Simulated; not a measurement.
# BCl2H5OSi: search for a transition state

Wanted: the transition state of a four-centre ligand exchange (form B1–Si6, O2–H5 and break B1–O2, H5–Si6). The guess is relaxed with those distances held, a saddle search follows, and vibrations and two downhill relaxations check it.

Method: PBE0-D4, def2-SVP first, then def2-TZVP; program: unnamed code, Gaussian basis.

152 further runs of the same task are left out: 152 set aside as unsound or not needed. Runs told in other sessions of the task aren't counted.

### Step 1. The system as given

The guess: 10 atoms, charge 0, spin multiplicity 1.

Atoms are counted from 1 here; the program's logs count them from 0.

Bond lengths: B1–O2 1.590 Å, B1–Cl3 1.816 Å, B1–Cl4 1.838 Å, B1–H5 1.397 Å, B1–Si6 2.143 Å, O2–H7 0.966 Å, Si6–H8 1.468 Å, Si6–H9 1.459 Å, Si6–H10 1.461 Å. Angles: O2–B1–Cl3 109.0°, O2–B1–Cl4 107.7°, O2–B1–H5 50.0°, O2–B1–Si6 113.3°, Cl3–B1–Cl4 113.8°, Cl3–B1–H5 133.0°, Cl3–B1–Si6 105.1°, Cl4–B1–H5 112.9°, Cl4–B1–Si6 108.1°, H5–B1–Si6 64.7°, B1–O2–H7 112.2°, B1–Si6–H8 116.7°, B1–Si6–H9 101.9°, B1–Si6–H10 113.0°, H8–Si6–H9 107.0°, H8–Si6–H10 108.9°, H9–Si6–H10 108.7°.

Coordinates:

```xyz
10
charge 0, multiplicity 1
B    -0.5692    0.5662   -0.1391
O     0.4309    1.7848   -0.3425
Cl   -1.6097    0.4032   -1.6188
Cl   -1.5176    0.8723    1.4048
H     0.8132    0.6337    0.0497
Si    0.4237   -1.3231    0.0550
H     0.2714    2.4978    0.2894
H     1.2944   -1.4932    1.2245
H    -0.7003   -2.2373    0.2236
H     1.1631   -1.7044   -1.1465
```

Distances that are to change: B1–Si6 2.14 Å, O2–H5 1.27 Å, B1–O2 1.59 Å, H5–Si6 2.00 Å.

### Step 2. Constrained relaxation of the guess

hold/in.yaml reads:

```yaml
crystal:
  periodic: [false, false, false]
  atoms:
    - {symbol: B, position_ang: [-0.569200, 0.566200, -0.139100]}
    - {symbol: O, position_ang: [0.430900, 1.784800, -0.342500]}
    - {symbol: Cl, position_ang: [-1.609700, 0.403200, -1.618800]}
    - {symbol: Cl, position_ang: [-1.517600, 0.872300, 1.404800]}
    - {symbol: H, position_ang: [0.813200, 0.633700, 0.049700]}
    - {symbol: Si, position_ang: [0.423700, -1.323100, 0.055000]}
    - {symbol: H, position_ang: [0.271400, 2.497800, 0.289400]}
    - {symbol: H, position_ang: [1.294400, -1.493200, 1.224500]}
    - {symbol: H, position_ang: [-0.700300, -2.237300, 0.223600]}
    - {symbol: H, position_ang: [1.163100, -1.704400, -1.146500]}
basis:
  gaussian: {orbitals: def2-SVP}
hamiltonian: {xc: pbe0, dispersion: d4}
relax: {f_tol: 0.04, max_steps: 150, escape_saddle: false, constraints: [{distance: [0, 5]}, {distance: [1, 4]}, {distance: [0, 1]}, {distance: [4, 5]}]}
```

Run with:

```console
$ dft run in.yaml --threads 8 --pin off --events-out ev --progress --plain --max-ram 19148MiB
```

The runs that follow: Force constants to start from; Saddle search in the small basis; Saddle search in triple zeta; Vibrations at the point found; Relaxing after a step of 0.30 Å one way along the mode; Relaxing after a step of 0.30 Å the other way along the mode.

What does the calculation give? Wanted: imaginary mode; barrier from the start side; barrier from the end side; energy of the step; pairs that change; zero-point energy at the saddle.

**Answer**, as computed:

| quantity | value |
| --- | --- |
| imaginary mode | 1371i cm⁻¹ |
| barrier from the start side | 215.9 kJ/mol |
| barrier from the end side | 110.1 kJ/mol |
| energy of the step | +105.8 kJ/mol |
| pairs that change | B1–Si6 formed, O2–H5 formed, B1–O2 loosened, H5–Si6 broken |
| zero-point energy at the saddle | 1.423 eV |

What this shows: One imaginary mode, 1371i cm⁻¹, makes this a first-order saddle. It joins the planned start and end. A bond meant to break is only loosened at the end: the products stay bound as an adduct. At PBE0-D4/def2-TZVP the electronic barrier is 215.9 kJ/mol, about 87 kT at 298 K, and the step runs 105.8 kJ/mol uphill. The barrier is thin enough for tunnelling; the leading (Wigner) term alone is a factor of 2.8 at 298 K. A step off the saddle overshot and began above it in energy, so the link to its end is likely but not proven. Lower complexes than these ends may exist.

Timing: 160 of the runs behind this (inputs of 3 to 10 atoms) needed 0.1 to 43 s of wall time each (median 0.66 s), on 8 threads of AMD EPYC 9R45. Among them: PBE0-D4/def2-SVP (5 runs, 10 atoms), 0.35 to 18 s each; PBE0-D4/def2-TZVPP (7 runs, 3 to 10 atoms), 0.1 to 0.95 s each; PBE0-D4/def2-TZVP relaxation (4 runs, 3 to 7 atoms), 0.35 to 4 s each; PBE0-D4/def2-TZVP vibrational analysis (7 runs, 3 to 10 atoms), 0.25 to 43 s each; PBE0-D4/def2-TZVP (2 runs, 10 atoms), 29 to 30 s each. The times give a sense of scale, and aren't a controlled comparison. The hosts were shared, so the times are rough. The program was a development build.
